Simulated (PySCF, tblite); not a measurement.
# CH₄GeS: diradical character, part 3 of 4

tblite 0.8.0 and PySCF 2.14.0. Atoms count from 0. The steps go on from the part before.

### 13 Diradical character: HF/def2-SVP, geometry of multiplicity 1

The job: settings as JSON, then the geometry in Å.

```
{"job": {"kind": "bs", "xc": "HF", "basis": "def2-SVP", "rks": true, "grid": 1}, "charge": 0, "high_spin_multiplicity": 3}
Ge     1.905815    -0.383095    -0.654707
S      0.518689     0.354087     0.885883
C     -1.129395     0.043613     0.182177
H      3.122315     0.041067     0.286375
H     -1.681572     0.992497     0.135887
H     -1.671712    -0.652006     0.837347
H     -1.057470    -0.386253    -0.827415
```

Level: HF/def2-SVP high-spin, broken-symmetry and restricted single points, gas phase.

Output:

```text
high-spin state, multiplicity 3
final grid: 57480 points
cycle   1  E = -2512.5526977216  dE = -5.346e-01  |g| = 2.389e-01  |ddm| = 1.922e+00
cycle   2  E = -2512.5976665015  dE = -4.497e-02  |g| = 1.209e-01  |ddm| = 4.183e-01
cycle   3  E = -2512.6069967855  dE = -9.330e-03  |g| = 4.092e-02  |ddm| = 1.493e-01
cycle   4  E = -2512.6099659324  dE = -2.969e-03  |g| = 1.470e-02  |ddm| = 1.073e-01
cycle   5  E = -2512.6105457734  dE = -5.798e-04  |g| = 8.166e-03  |ddm| = 4.573e-02
cycle   6  E = -2512.6107529514  dE = -2.072e-04  |g| = 4.414e-03  |ddm| = 2.985e-02
cycle   7  E = -2512.6108272086  dE = -7.426e-05  |g| = 2.523e-03  |ddm| = 1.868e-02
cycle   8  E = -2512.6108550577  dE = -2.785e-05  |g| = 1.186e-03  |ddm| = 1.358e-02
cycle   9  E = -2512.6108609307  dE = -5.873e-06  |g| = 5.156e-04  |ddm| = 6.641e-03
cycle  10  E = -2512.6108620993  dE = -1.169e-06  |g| = 2.295e-04  |ddm| = 3.266e-03
cycle  11  E = -2512.6108623011  dE = -2.018e-07  |g| = 1.416e-04  |ddm| = 1.039e-03
cycle  12  E = -2512.6108623970  dE = -9.594e-08  |g| = 9.586e-05  |ddm| = 6.745e-04
cycle  13  E = -2512.6108624614  dE = -6.433e-08  |g| = 4.025e-05  |ddm| = 8.126e-04
cycle  14  E = -2512.6108624718  dE = -1.042e-08  |g| = 1.579e-05  |ddm| = 3.688e-04
cycle  15  E = -2512.6108624726  dE = -8.463e-10  |g| = 6.469e-06  |ddm| = 1.067e-04
converged SCF energy = -2512.6108624726

broken-symmetry state, M_S = 0, start: spins of the second site flipped
final grid: 28800 points
cycle   1  E = -2512.6375381805  dE = -4.893e-02  |g| = 6.683e-02  |ddm| = 3.655e-01
cycle   2  E = -2512.6539717958  dE = -1.643e-02  |g| = 4.272e-02  |ddm| = 1.991e-01
cycle   3  E = -2512.6657680741  dE = -1.180e-02  |g| = 2.382e-02  |ddm| = 2.546e-01
cycle   4  E = -2512.6699223327  dE = -4.154e-03  |g| = 1.312e-02  |ddm| = 1.750e-01
cycle   5  E = -2512.6715182079  dE = -1.596e-03  |g| = 8.206e-03  |ddm| = 1.283e-01
cycle   6  E = -2512.6721434184  dE = -6.252e-04  |g| = 4.980e-03  |ddm| = 8.383e-02
cycle   7  E = -2512.6725141424  dE = -3.707e-04  |g| = 2.967e-03  |ddm| = 8.162e-02
cycle   8  E = -2512.6727152566  dE = -2.011e-04  |g| = 1.563e-03  |ddm| = 8.153e-02
cycle   9  E = -2512.6727704131  dE = -5.516e-05  |g| = 7.694e-04  |ddm| = 4.676e-02
cycle  10  E = -2512.6727853320  dE = -1.492e-05  |g| = 3.036e-04  |ddm| = 3.244e-02
cycle  11  E = -2512.6727862776  dE = -9.456e-07  |g| = 9.992e-05  |ddm| = 1.020e-02
cycle  12  E = -2512.6727862686  dE =  9.020e-09  |g| = 5.086e-05  |ddm| = 2.517e-03
converged SCF energy = -2512.6727862686

<S^2> high spin = 2.0106, broken symmetry = 0.0000
E(HS) - E(BS) = 13590.70 cm-1
J_noodleman = -13590.70 cm-1
J_unprojected = -6795.35 cm-1
J_yamaguchi = -6759.62 cm-1

restricted closed-shell singlet
final grid: 28800 points
cycle   1  E = -2512.6716747149  dE = -7.084e-03  |g| = 3.390e-02  |ddm| = 2.370e-01
cycle   2  E = -2512.6724838450  dE = -8.091e-04  |g| = 1.738e-02  |ddm| = 7.131e-02
cycle   3  E = -2512.6726698343  dE = -1.860e-04  |g| = 8.538e-03  |ddm| = 2.860e-02
cycle   4  E = -2512.6727755936  dE = -1.058e-04  |g| = 2.395e-03  |ddm| = 3.237e-02
cycle   5  E = -2512.6727857096  dE = -1.012e-05  |g| = 6.794e-04  |ddm| = 1.171e-02
cycle   6  E = -2512.6727862660  dE = -5.564e-07  |g| = 2.184e-04  |ddm| = 2.668e-03
cycle   7  E = -2512.6727863078  dE = -4.182e-08  |g| = 5.581e-05  |ddm| = 8.261e-04
cycle   8  E = -2512.6727863104  dE = -2.592e-09  |g| = 1.229e-05  |ddm| = 2.264e-04
converged SCF energy = -2512.6727863104
```

Run time: 1.5 s. Hardware: 1 thread of Arm Neoverse V1, shared host; peak memory 0.43 GiB.

The broken-symmetry state collapsed to a closed shell, so its J has no meaning.

From this job:

| quantity | value |
| --- | --- |
| closed shell less high spin | -38.9 kcal/mol |

### 14 Diradical character: BP86/def2-SVP, geometry of multiplicity 1

Settings changed since step 13:

```diff
@@ -1,2 +1,2 @@
-{"job": {"kind": "bs", "xc": "HF", "basis": "def2-SVP", "rks": true, "grid": 1}, "charge": 0, "high_spin_multiplicity": 3}
+{"job": {"kind": "bs", "xc": "BP86", "basis": "def2-SVP", "rks": true, "grid": 1}, "charge": 0, "high_spin_multiplicity": 3}
 Ge     1.905815    -0.383095    -0.654707
```

With the program's defaults for keys left out, this is: BP86/def2-SVP high-spin, broken-symmetry and restricted single points, gas phase.

Output:

```text
high-spin state, multiplicity 3
final grid: 28800 points
cycle   1  E = -2515.5057673548  dE = -2.619e-02  |g| = 1.881e-01  |ddm| = 5.917e-01
cycle   2  E = -2515.4845470246  dE =  2.122e-02  |g| = 2.417e-01  |ddm| = 4.598e-01
cycle   3  E = -2515.5120397207  dE = -2.749e-02  |g| = 9.948e-02  |ddm| = 4.307e-01
cycle   4  E = -2515.5183327210  dE = -6.293e-03  |g| = 1.278e-02  |ddm| = 1.548e-01
cycle   5  E = -2515.5184384030  dE = -1.057e-04  |g| = 7.511e-03  |ddm| = 3.338e-02
cycle   6  E = -2515.5184768068  dE = -3.840e-05  |g| = 1.469e-03  |ddm| = 8.591e-03
cycle   7  E = -2515.5184785207  dE = -1.714e-06  |g| = 1.847e-04  |ddm| = 2.767e-03
cycle   8  E = -2515.5184785598  dE = -3.905e-08  |g| = 8.732e-05  |ddm| = 5.453e-04
cycle   9  E = -2515.5184785636  dE = -3.804e-09  |g| = 3.115e-05  |ddm| = 1.688e-04
converged SCF energy = -2515.5184785636

broken-symmetry state, M_S = 0, start: spins of the second site flipped
final grid: 28800 points
cycle   1  E = -2515.5981174706  dE = -8.940e-02  |g| = 6.241e-02  |ddm| = 1.094e+00
cycle   2  E = -2515.6024477862  dE = -4.330e-03  |g| = 3.548e-02  |ddm| = 2.091e-01
cycle   3  E = -2515.6026820111  dE = -2.342e-04  |g| = 3.743e-02  |ddm| = 1.052e-01
cycle   4  E = -2515.6037498766  dE = -1.068e-03  |g| = 1.099e-02  |ddm| = 6.881e-02
cycle   5  E = -2515.6039004771  dE = -1.506e-04  |g| = 4.933e-03  |ddm| = 3.327e-02
cycle   6  E = -2515.6039390081  dE = -3.853e-05  |g| = 1.530e-03  |ddm| = 1.913e-02
cycle   7  E = -2515.6039419175  dE = -2.909e-06  |g| = 6.119e-04  |ddm| = 6.638e-03
cycle   8  E = -2515.6039422363  dE = -3.188e-07  |g| = 1.526e-04  |ddm| = 1.348e-03
cycle   9  E = -2515.6039422491  dE = -1.280e-08  |g| = 7.651e-05  |ddm| = 3.187e-04
cycle  10  E = -2515.6039422530  dE = -3.841e-09  |g| = 1.435e-05  |ddm| = 1.134e-04
converged SCF energy = -2515.6039422530

<S^2> high spin = 2.0021, broken symmetry = 0.0000
E(HS) - E(BS) = 18757.11 cm-1
J_noodleman = -18757.11 cm-1
J_unprojected = -9378.56 cm-1
J_yamaguchi = -9368.90 cm-1

restricted closed-shell singlet
final grid: 28800 points
cycle   1  E = -2515.5953712298  dE =  2.447e-03  |g| = 1.455e-01  |ddm| = 4.341e-01
cycle   2  E = -2515.5601276639  dE =  3.524e-02  |g| = 3.334e-01  |ddm| = 6.894e-01
cycle   3  E = -2515.6038332474  dE = -4.371e-02  |g| = 1.851e-02  |ddm| = 4.980e-01
cycle   4  E = -2515.6039352896  dE = -1.020e-04  |g| = 4.922e-03  |ddm| = 3.138e-02
cycle   5  E = -2515.6039416601  dE = -6.370e-06  |g| = 1.264e-03  |ddm| = 7.937e-03
cycle   6  E = -2515.6039421921  dE = -5.320e-07  |g| = 4.195e-04  |ddm| = 2.477e-03
cycle   7  E = -2515.6039422439  dE = -5.179e-08  |g| = 1.627e-04  |ddm| = 7.880e-04
cycle   8  E = -2515.6039422525  dE = -8.694e-09  |g| = 4.141e-05  |ddm| = 1.981e-04
converged SCF energy = -2515.6039422525
```

Wall time 8.3 s (1 thread of Arm Neoverse V1, shared host); peak memory 0.43 GiB.

The broken-symmetry state collapsed to a closed shell, so its J has no meaning.

In short:

| quantity | value |
| --- | --- |
| closed shell less high spin | -53.6 kcal/mol |

### 15 Diradical character: TPSS/def2-SVP, geometry of multiplicity 1

Settings changed since step 14:

```diff
@@ -1,2 +1,2 @@
-{"job": {"kind": "bs", "xc": "BP86", "basis": "def2-SVP", "rks": true, "grid": 1}, "charge": 0, "high_spin_multiplicity": 3}
+{"job": {"kind": "bs", "xc": "TPSS", "basis": "def2-SVP", "rks": true, "grid": 2}, "charge": 0, "high_spin_multiplicity": 3}
 Ge     1.905815    -0.383095    -0.654707
```

With the program's defaults for keys left out, this is: TPSS/def2-SVP high-spin, broken-symmetry and restricted single points, gas phase.

Output:

```text
high-spin state, multiplicity 3
final grid: 57480 points
cycle   1  E = -2515.2128819320  dE = -2.162e-02  |g| = 1.830e-01  |ddm| = 4.935e-01
cycle   2  E = -2515.2010738456  dE =  1.181e-02  |g| = 2.155e-01  |ddm| = 3.593e-01
cycle   3  E = -2515.2190880382  dE = -1.801e-02  |g| = 7.392e-02  |ddm| = 3.325e-01
cycle   4  E = -2515.2227482928  dE = -3.660e-03  |g| = 8.662e-03  |ddm| = 1.174e-01
cycle   5  E = -2515.2227978651  dE = -4.957e-05  |g| = 4.621e-03  |ddm| = 2.188e-02
cycle   6  E = -2515.2228122585  dE = -1.439e-05  |g| = 9.525e-04  |ddm| = 5.724e-03
cycle   7  E = -2515.2228128886  dE = -6.301e-07  |g| = 2.428e-04  |ddm| = 1.770e-03
cycle   8  E = -2515.2228129476  dE = -5.896e-08  |g| = 1.871e-04  |ddm| = 8.123e-04
cycle   9  E = -2515.2228129827  dE = -3.511e-08  |g| = 3.962e-05  |ddm| = 3.793e-04
cycle  10  E = -2515.2228129848  dE = -2.099e-09  |g| = 1.052e-05  |ddm| = 1.222e-04
converged SCF energy = -2515.2228129848

broken-symmetry state, M_S = 0, start: spins of the second site flipped
final grid: 57480 points
cycle   1  E = -2515.2993581656  dE = -8.862e-02  |g| = 5.730e-02  |ddm| = 1.053e+00
cycle   2  E = -2515.3041191961  dE = -4.761e-03  |g| = 2.405e-02  |ddm| = 1.934e-01
cycle   3  E = -2515.3048963874  dE = -7.772e-04  |g| = 1.885e-02  |ddm| = 8.131e-02
cycle   4  E = -2515.3052076436  dE = -3.113e-04  |g| = 1.334e-02  |ddm| = 5.074e-02
cycle   5  E = -2515.3054348877  dE = -2.272e-04  |g| = 6.297e-03  |ddm| = 4.318e-02
cycle   6  E = -2515.3054961269  dE = -6.124e-05  |g| = 1.814e-03  |ddm| = 2.437e-02
cycle   7  E = -2515.3055006580  dE = -4.531e-06  |g| = 8.534e-04  |ddm| = 8.469e-03
cycle   8  E = -2515.3055012261  dE = -5.681e-07  |g| = 2.317e-04  |ddm| = 1.761e-03
cycle   9  E = -2515.3055012643  dE = -3.817e-08  |g| = 7.608e-05  |ddm| = 4.884e-04
cycle  10  E = -2515.3055012681  dE = -3.782e-09  |g| = 1.916e-05  |ddm| = 1.189e-04
converged SCF energy = -2515.3055012681

<S^2> high spin = 2.0033, broken symmetry = 0.0000
E(HS) - E(BS) = 18147.98 cm-1
J_noodleman = -18147.98 cm-1
J_unprojected = -9073.99 cm-1
J_yamaguchi = -9059.04 cm-1

restricted closed-shell singlet
final grid: 57480 points
cycle   1  E = -2515.2999820554  dE = -1.306e-04  |g| = 1.173e-01  |ddm| = 3.969e-01
cycle   2  E = -2515.2796585364  dE =  2.032e-02  |g| = 2.553e-01  |ddm| = 5.382e-01
cycle   3  E = -2515.3054378691  dE = -2.578e-02  |g| = 1.652e-02  |ddm| = 3.864e-01
cycle   4  E = -2515.3054986476  dE = -6.078e-05  |g| = 3.482e-03  |ddm| = 2.139e-02
cycle   5  E = -2515.3055011110  dE = -2.463e-06  |g| = 7.262e-04  |ddm| = 4.357e-03
cycle   6  E = -2515.3055012483  dE = -1.373e-07  |g| = 2.442e-04  |ddm| = 1.293e-03
cycle   7  E = -2515.3055012663  dE = -1.805e-08  |g| = 7.997e-05  |ddm| = 2.964e-04
cycle   8  E = -2515.3055012681  dE = -1.786e-09  |g| = 2.427e-05  |ddm| = 1.066e-04
converged SCF energy = -2515.3055012681
```

Wall time 17 s (1 thread of Arm Neoverse V1, shared host); peak memory 0.43 GiB.

The broken-symmetry state collapsed to a closed shell, so its J has no meaning.

From this job:

| quantity | value |
| --- | --- |
| closed shell less high spin | -51.9 kcal/mol |

### 16 Diradical character: OPBE/def2-SVP, grid 0, geometry of multiplicity 1

Settings changed since step 15:

```diff
@@ -1,2 +1,2 @@
-{"job": {"kind": "bs", "xc": "TPSS", "basis": "def2-SVP", "rks": true, "grid": 2}, "charge": 0, "high_spin_multiplicity": 3}
+{"job": {"kind": "bs", "xc": "OPBE", "basis": "def2-SVP", "rks": true, "grid": 0}, "charge": 0, "high_spin_multiplicity": 3}
 Ge     1.905815    -0.383095    -0.654707
```

Level: OPBE/def2-SVP high-spin, broken-symmetry and restricted single points, gas phase.

Output:

```text
high-spin state, multiplicity 3
final grid: 7640 points
cycle   1  E = -2515.6865025284  dE = -5.284e-01  |g| = 2.449e-01  |ddm| = 1.967e+00
cycle   2  E = -2515.4660686490  dE =  2.204e-01  |g| = 5.447e-01  |ddm| = 1.333e+00
cycle   3  E = -2515.7016999824  dE = -2.356e-01  |g| = 1.445e-01  |ddm| = 1.279e+00
cycle   4  E = -2515.7186290041  dE = -1.693e-02  |g| = 4.127e-02  |ddm| = 2.029e-01
cycle   5  E = -2515.7199747764  dE = -1.346e-03  |g| = 2.161e-02  |ddm| = 9.061e-02
cycle   6  E = -2515.7202246481  dE = -2.499e-04  |g| = 8.835e-03  |ddm| = 3.358e-02
cycle   7  E = -2515.7202736913  dE = -4.904e-05  |g| = 2.501e-03  |ddm| = 1.368e-02
cycle   8  E = -2515.7202788727  dE = -5.181e-06  |g| = 4.146e-04  |ddm| = 4.549e-03
cycle   9  E = -2515.7202790984  dE = -2.257e-07  |g| = 2.633e-04  |ddm| = 1.606e-03
cycle  10  E = -2515.7202791637  dE = -6.530e-08  |g| = 9.459e-05  |ddm| = 4.420e-04
cycle  11  E = -2515.7202791712  dE = -7.521e-09  |g| = 3.948e-05  |ddm| = 2.180e-04
converged SCF energy = -2515.7202791712

broken-symmetry state, M_S = 0, start: spins of the second site flipped
final grid: 7640 points
cycle   1  E = -2515.7892550743  dE = -8.437e-02  |g| = 5.762e-02  |ddm| = 1.030e+00
cycle   2  E = -2515.7936752494  dE = -4.420e-03  |g| = 3.170e-02  |ddm| = 1.983e-01
cycle   3  E = -2515.7940642762  dE = -3.890e-04  |g| = 3.921e-02  |ddm| = 1.213e-01
cycle   4  E = -2515.7954634069  dE = -1.399e-03  |g| = 1.060e-02  |ddm| = 7.046e-02
cycle   5  E = -2515.7958334595  dE = -3.701e-04  |g| = 7.224e-03  |ddm| = 6.026e-02
cycle   6  E = -2515.7959693158  dE = -1.359e-04  |g| = 2.330e-03  |ddm| = 4.159e-02
cycle   7  E = -2515.7959871217  dE = -1.781e-05  |g| = 1.297e-03  |ddm| = 1.930e-02
cycle   8  E = -2515.7959886833  dE = -1.562e-06  |g| = 4.767e-04  |ddm| = 3.910e-03
cycle   9  E = -2515.7959888531  dE = -1.699e-07  |g| = 1.554e-04  |ddm| = 1.229e-03
cycle  10  E = -2515.7959888708  dE = -1.761e-08  |g| = 4.433e-05  |ddm| = 3.029e-04
cycle  11  E = -2515.7959888718  dE = -1.009e-09  |g| = 1.044e-05  |ddm| = 6.161e-05
converged SCF energy = -2515.7959888718

<S^2> high spin = 2.0044, broken symmetry = 0.0000
E(HS) - E(BS) = 16616.36 cm-1
J_noodleman = -16616.36 cm-1
J_unprojected = -8308.18 cm-1
J_yamaguchi = -8289.94 cm-1

restricted closed-shell singlet
final grid: 7640 points
cycle   1  E = -2515.7927283469  dE = -3.668e-03  |g| = 8.988e-02  |ddm| = 4.415e-01
cycle   2  E = -2515.7820184763  dE =  1.071e-02  |g| = 1.858e-01  |ddm| = 3.961e-01
cycle   3  E = -2515.7958659151  dE = -1.385e-02  |g| = 2.084e-02  |ddm| = 2.938e-01
cycle   4  E = -2515.7959861271  dE = -1.202e-04  |g| = 3.185e-03  |ddm| = 3.069e-02
cycle   5  E = -2515.7959886060  dE = -2.479e-06  |g| = 9.092e-04  |ddm| = 5.173e-03
cycle   6  E = -2515.7959888065  dE = -2.005e-07  |g| = 4.855e-04  |ddm| = 1.610e-03
cycle   7  E = -2515.7959888690  dE = -6.252e-08  |g| = 8.834e-05  |ddm| = 4.994e-04
cycle   8  E = -2515.7959888717  dE = -2.757e-09  |g| = 2.332e-05  |ddm| = 1.333e-04
converged SCF energy = -2515.7959888717
```

It took 7 s on 1 thread of Arm Neoverse V1, shared host; peak memory 0.43 GiB.

The broken-symmetry state collapsed to a closed shell, so its J has no meaning.

Key values:

| quantity | value |
| --- | --- |
| closed shell less high spin | -47.5 kcal/mol |

### 17 Diradical character: BP86/ANO-RCC-MB, X2C, grid 4, geometry of multiplicity 1

Settings changed since step 16:

```diff
@@ -1,2 +1,2 @@
-{"job": {"kind": "bs", "xc": "OPBE", "basis": "def2-SVP", "rks": true, "grid": 0}, "charge": 0, "high_spin_multiplicity": 3}
+{"job": {"kind": "bs", "xc": "BP86", "basis": "ANO-RCC-MB", "rks": true, "grid": 4, "x2c": true}, "charge": 0, "high_spin_multiplicity": 3}
 Ge     1.905815    -0.383095    -0.654707
```

Level: BP86/ANO-RCC-MB high-spin, broken-symmetry and restricted single points, scalar X2C, gas phase.

Output:

```text
high-spin state, multiplicity 3
coarse grid: 28800 points
cycle   1  E = -2538.7778857160  dE =  2.650e-01  |g| = 8.931e-02  |ddm| = 2.463e+00
cycle   2  E = -2538.6446801001  dE =  1.332e-01  |g| = 2.535e-01  |ddm| = 1.555e+00
cycle   3  E = -2538.7867744799  dE = -1.421e-01  |g| = 3.810e-02  |ddm| = 1.536e+00
cycle   4  E = -2538.7889591504  dE = -2.185e-03  |g| = 8.975e-03  |ddm| = 1.175e-01
cycle   5  E = -2538.7890068298  dE = -4.768e-05  |g| = 7.380e-03  |ddm| = 3.416e-02
cycle   6  E = -2538.7890569349  dE = -5.011e-05  |g| = 9.500e-04  |ddm| = 1.717e-02
cycle   7  E = -2538.7890575239  dE = -5.890e-07  |g| = 5.236e-04  |ddm| = 2.996e-03
final grid: 150320 points
cycle   8  E = -2538.7891785416  dE =  9.744e-07  |g| = 9.330e-04  |ddm| = 4.604e-03
cycle   9  E = -2538.7891734474  dE =  5.094e-06  |g| = 2.068e-03  |ddm| = 9.659e-03
cycle  10  E = -2538.7891798382  dE = -6.391e-06  |g| = 2.466e-04  |ddm| = 6.761e-03
cycle  11  E = -2538.7891799044  dE = -6.624e-08  |g| = 2.190e-05  |ddm| = 5.724e-04
cycle  12  E = -2538.7891799049  dE = -4.661e-10  |g| = 3.304e-06  |ddm| = 4.572e-05
converged SCF energy = -2538.7891799049

broken-symmetry state, M_S = 0, start: spins of the second site flipped
final grid: 150320 points
cycle   1  E = -2538.8705602756  dE = -9.117e-02  |g| = 4.143e-02  |ddm| = 1.475e+00
cycle   2  E = -2538.8710779396  dE = -5.177e-04  |g| = 5.145e-02  |ddm| = 2.939e-01
cycle   3  E = -2538.8735968040  dE = -2.519e-03  |g| = 2.680e-02  |ddm| = 1.912e-01
cycle   4  E = -2538.8745817482  dE = -9.849e-04  |g| = 5.409e-03  |ddm| = 8.858e-02
cycle   5  E = -2538.8746485594  dE = -6.681e-05  |g| = 1.500e-03  |ddm| = 3.004e-02
cycle   6  E = -2538.8746586599  dE = -1.010e-05  |g| = 4.656e-04  |ddm| = 1.703e-02
cycle   7  E = -2538.8746589399  dE = -2.799e-07  |g| = 2.388e-04  |ddm| = 2.792e-03
cycle   8  E = -2538.8746589852  dE = -4.533e-08  |g| = 5.106e-05  |ddm| = 5.916e-04
cycle   9  E = -2538.8746589888  dE = -3.631e-09  |g| = 4.179e-06  |ddm| = 1.403e-04
converged SCF energy = -2538.8746589888

<S^2> high spin = 2.0005, broken symmetry = 0.0000
E(HS) - E(BS) = 18760.49 cm-1
J_noodleman = -18760.49 cm-1
J_unprojected = -9380.25 cm-1
J_yamaguchi = -9378.09 cm-1

restricted closed-shell singlet
final grid: 150320 points
cycle   1  E = -2538.8556432540  dE =  1.377e-02  |g| = 1.763e-01  |ddm| = 6.621e-01
cycle   2  E = -2538.8123748886  dE =  4.327e-02  |g| = 2.843e-01  |ddm| = 1.260e+00
cycle   3  E = -2538.8743907158  dE = -6.202e-02  |g| = 2.094e-02  |ddm| = 9.252e-01
cycle   4  E = -2538.8746014724  dE = -2.108e-04  |g| = 1.016e-02  |ddm| = 6.728e-02
cycle   5  E = -2538.8746505046  dE = -4.903e-05  |g| = 3.771e-03  |ddm| = 2.006e-02
cycle   6  E = -2538.8746584331  dE = -7.929e-06  |g| = 8.928e-04  |ddm| = 7.311e-03
cycle   7  E = -2538.8746589778  dE = -5.447e-07  |g| = 1.331e-04  |ddm| = 2.319e-03
cycle   8  E = -2538.8746589886  dE = -1.081e-08  |g| = 2.074e-05  |ddm| = 3.064e-04
cycle   9  E = -2538.8746589889  dE = -3.033e-10  |g| = 5.690e-07  |ddm| = 5.756e-05
converged SCF energy = -2538.8746589889
```

Wall time 23 s (1 thread of Arm Neoverse V1, shared host); peak memory 0.43 GiB.

The broken-symmetry state collapsed to a closed shell, so its J has no meaning.

From this job:

| quantity | value |
| --- | --- |
| closed shell less high spin | -53.6 kcal/mol |

[end of part 3 of 4]
